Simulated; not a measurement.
# Zn started on a Si site in alpha-quartz SiO2, 18 atoms, charge 0

Aim: a base single point, then the same cell under other settings, to see what each one moves.

Program: an electronic-structure code, PAW, plane waves. These are calculated values, not measurements.

## (1) The starting cell

18 atoms (5 Si, 1 Zn, 12 O); a = 9.902 Å, b = 4.951 Å, c = 5.443 Å, α = 90.00°, β = 90.00°, γ = 120.00°. All atoms were shaken off their sites by about 0.04 Å along each axis. Defect site 1: (0.500, 0.471, 0.667).

Coordinates:

```
Si Zn O
1.0
     9.90164    0.00000    0.00000
    -2.47541    4.28754    0.00000
     0.00000    0.00000    5.44294
Si Zn O
5 1 12
Direct
  0.23643 0.98524 0.34713
  0.73985 0.00148 0.33735
  0.01127 0.48611 0.66772
  0.26630 0.53280 0.99391
  0.76427 0.53431 0.99605
  0.49756 0.47433 0.67554
  0.20995 0.28451 0.20900
  0.71421 0.27355 0.20911
  0.36259 0.14270 0.53959
  0.86311 0.13848 0.54889
  0.43075 0.59738 0.88162
  0.91598 0.57955 0.88112
  0.14035 0.42024 0.77670
  0.63658 0.42183 0.79127
  0.06922 0.74083 0.45047
  0.57036 0.74283 0.45986
  0.29650 0.87238 0.13012
  0.79041 0.84784 0.13183
```

## (2) Single point with PBEsol

Contents of in.yaml:

```yaml
crystal:
  lattice:
    - [9.901639, 0.000000, 0.000000]
    - [-2.475410, 4.287535, 0.000000]
    - [0.000000, 0.000000, 5.442940]
  atoms:
    - { symbol: Si, position: [0.236433, 0.985237, 0.347132] }
    - { symbol: Si, position: [0.739850, 0.001485, 0.337352] }
    - { symbol: Si, position: [0.011266, 0.486109, 0.667724] }
    - { symbol: Si, position: [0.266304, 0.532796, 0.993905] }
    - { symbol: Si, position: [0.764272, 0.534310, 0.996049] }
    - { symbol: Zn, position: [0.497558, 0.474334, 0.675542] }
    - { symbol: O, position: [0.209948, 0.284511, 0.208998] }
    - { symbol: O, position: [0.714211, 0.273553, 0.209113] }
    - { symbol: O, position: [0.362591, 0.142705, 0.539587] }
    - { symbol: O, position: [0.863111, 0.138482, 0.548886] }
    - { symbol: O, position: [0.430749, 0.597377, 0.881615] }
    - { symbol: O, position: [0.915984, 0.579554, 0.881121] }
    - { symbol: O, position: [0.140346, 0.420237, 0.776705] }
    - { symbol: O, position: [0.636578, 0.421825, 0.791270] }
    - { symbol: O, position: [0.069216, 0.740833, 0.450465] }
    - { symbol: O, position: [0.570357, 0.742833, 0.459855] }
    - { symbol: O, position: [0.296496, 0.872379, 0.130122] }
    - { symbol: O, position: [0.790405, 0.847840, 0.131827] }
kpoints:
  mp_grid: { grid: [2, 2, 2], shift: [0.5, 0.5, 0.5] }
hamiltonian:
  xc: pbesol
scf:
  occupations: { method: fermi_dirac, width: 0.01 }
output:
  forces: true
  eigenvalues: true
  stress: true
  populations: true
```

Started as:

```bash
> dft run in.yaml --threads 7 --pin off --max-ram 13300MiB --runs-dir r --events-out ev --progress --plain
```

The log of this run was not kept. Its report gave:

| item | value |
| --- | --- |
| plane waves | 4475 |
| k points | 4 |
| bands | 70 |
| electrons | 104 |
| SCF iterations | 16 |
| free energy (eV) | -13125.7095 |
| E at zero smearing (eV) | -13125.7076 |
| Fermi energy (eV) | 2.901 |
| largest force (eV/Å) | 9.580 on atom 11 |
| pressure (GPa) | 14.14 |

Wall time 2.5 s (7 threads of Arm Neoverse-V2, shared host); peak memory 0.78 GiB.

Top filled level 2.869 eV, lowest empty level 2.937 eV: 0.07 eV apart at a 2×2×2 mesh.

## (3) Run again with starting moment 1 μB

in.yaml, as its differences from that of step 2:

```diff
@@ -28,4 +28,8 @@
   xc: pbesol
+magnetization:
+  spin_polarized: true
+  initial_magnetization: 1
 scf:
   occupations: { method: fermi_dirac, width: 0.01 }
+  max_iter: 70
 output:
@@ -34,2 +38 @@
   stress: true
-  populations: true
```

Started as:

```bash
> dft run in.yaml --threads 7 --pin off --max-ram 13300MiB --runs-dir r --events-out ev --progress --plain
```

From the report of the run (the log itself wasn't saved):

| item | value |
| --- | --- |
| plane waves | 4475 |
| k points | 4 |
| bands | 71 |
| electrons | 104 |
| SCF iterations | 22 |
| free energy (eV) | -13125.9250 |
| E at zero smearing (eV) | -13125.9250 |
| Fermi energy (eV) | 2.838 |
| magnetisation (μB) | 2.000 |
| largest force (eV/Å) | 9.162 on atom 11 |
| pressure (GPa) | 14.12 |

Wall time 4.6 s (7 threads of Arm Neoverse-V2, shared host); peak memory 1 GiB.

Change from the base: energy -12.1 meV/atom; forces by 0.152 eV/Å rms; pressure -0.02 GPa; frontier spacing 0.39 eV (base 0.07).

## (4) Variant: density threshold 0.001 eV

in.yaml, as its differences from that of step 3:

```diff
@@ -28,8 +28,6 @@
   xc: pbesol
-magnetization:
-  spin_polarized: true
-  initial_magnetization: 1
 scf:
   occupations: { method: fermi_dirac, width: 0.01 }
-  max_iter: 70
+  max_iter: 60
+  convergence: { dr2_threshold: 1e-03 }
 output:
```

Started as:

```bash
> dft run in.yaml --threads 7 --pin off --max-ram 13300MiB --runs-dir r --events-out ev --progress --plain
```

From the report of the run (the log itself wasn't saved):

| item | value |
| --- | --- |
| plane waves | 4475 |
| k points | 4 |
| bands | 70 |
| electrons | 104 |
| SCF iterations | 8 |
| free energy (eV) | -13125.7093 |
| E at zero smearing (eV) | -13125.7075 |
| Fermi energy (eV) | 2.903 |
| largest force (eV/Å) | 9.592 on atom 11 |
| pressure (GPa) | 14.14 |

Run time: 1.4 s. Hardware: 7 threads of Arm Neoverse-V2, shared host; peak memory 0.77 GiB.

Against the first run: energy 0.0 meV/atom; forces by 0.004 eV/Å rms; pressure +0.01 GPa; frontier spacing 0.07 eV (base 0.07). These settings lie under the recommended ones, though here the change is small.

## (5) Run again with mixer anderson

in.yaml, as its differences from that of step 4:

```diff
@@ -30,4 +30,4 @@
   occupations: { method: fermi_dirac, width: 0.01 }
-  max_iter: 60
-  convergence: { dr2_threshold: 1e-03 }
+  max_iter: 50
+  mixing: { algorithm: anderson }
 output:
```

Started as:

```bash
> dft run in.yaml --threads 7 --pin off --max-ram 13300MiB --runs-dir r --events-out ev --progress --plain
```

The log of this run was not kept. Its report gave:

| item | value |
| --- | --- |
| plane waves | 4475 |
| k points | 4 |
| bands | 70 |
| electrons | 104 |
| SCF iterations | 14 |
| free energy (eV) | -13125.7095 |
| E at zero smearing (eV) | -13125.7076 |
| Fermi energy (eV) | 2.901 |
| largest force (eV/Å) | 9.580 on atom 11 |
| pressure (GPa) | 14.14 |

It took 1.5 s on 7 threads of Arm Neoverse-V2, shared host; peak memory 0.76 GiB.

Against the first run: energy 0.0 meV/atom; forces by 0.000 eV/Å rms; pressure 0.00 GPa; frontier spacing 0.07 eV (base 0.07).

## (6) Changed settings: functional PBE, 1 extra band

in.yaml, as its differences from that of step 5:

```diff
@@ -27,3 +27,3 @@
 hamiltonian:
-  xc: pbesol
+  xc: pbe
 scf:
@@ -31,3 +31,3 @@
   max_iter: 50
-  mixing: { algorithm: anderson }
+  n_extra_bands: 1
 output:
```

Started as:

```bash
> dft run in.yaml --threads 7 --pin off --max-ram 13300MiB --runs-dir r --events-out ev --progress --plain
```

From the report of the run (the log itself wasn't saved):

| item | value |
| --- | --- |
| plane waves | 4475 |
| k points | 4 |
| bands | 53 |
| electrons | 104 |
| SCF iterations | 17 |
| free energy (eV) | -13314.0789 |
| E at zero smearing (eV) | -13314.0768 |
| Fermi energy (eV) | 3.004 |
| largest force (eV/Å) | 9.971 on atom 11 |
| pressure (GPa) | 17.46 |

It took 1.7 s on 7 threads of Arm Neoverse-V2, shared host; peak memory 0.74 GiB.

Compared with the base run, forces by 0.102 eV/Å rms; pressure +3.32 GPa; frontier spacing 0.07 eV (base 0.07). Total energies of different functionals, charges or dispersion terms don't compare.

## (7) Results

| settings | status | cycles | time | energy (meV/atom) | forces (eV/Å rms) | spacing (eV) |
| --- | --- | --- | --- | --- | --- | --- |
| base | converged | 16 | 2.5 s (7 CPU threads) | 0 | 0 | 0.07 |
| starting moment 1 μB | converged | 22 | 4.6 s (7 CPU threads) | -12.1 | 0.152 | 0.39 |
| density threshold 0.001 eV | converged, settings too loose | 8 | 1.4 s (7 CPU threads) | 0.0 | 0.004 | 0.07 |
| mixer anderson | converged | 14 | 1.5 s (7 CPU threads) | 0.0 | 0.000 | 0.07 |
| functional PBE, 1 extra band | converged | 17 | 1.7 s (7 CPU threads) | - | 0.102 | 0.07 |

Among these variants the forces move most with starting moment 1 μB (0.152 eV/Å rms) and least with mixer anderson (0.000).
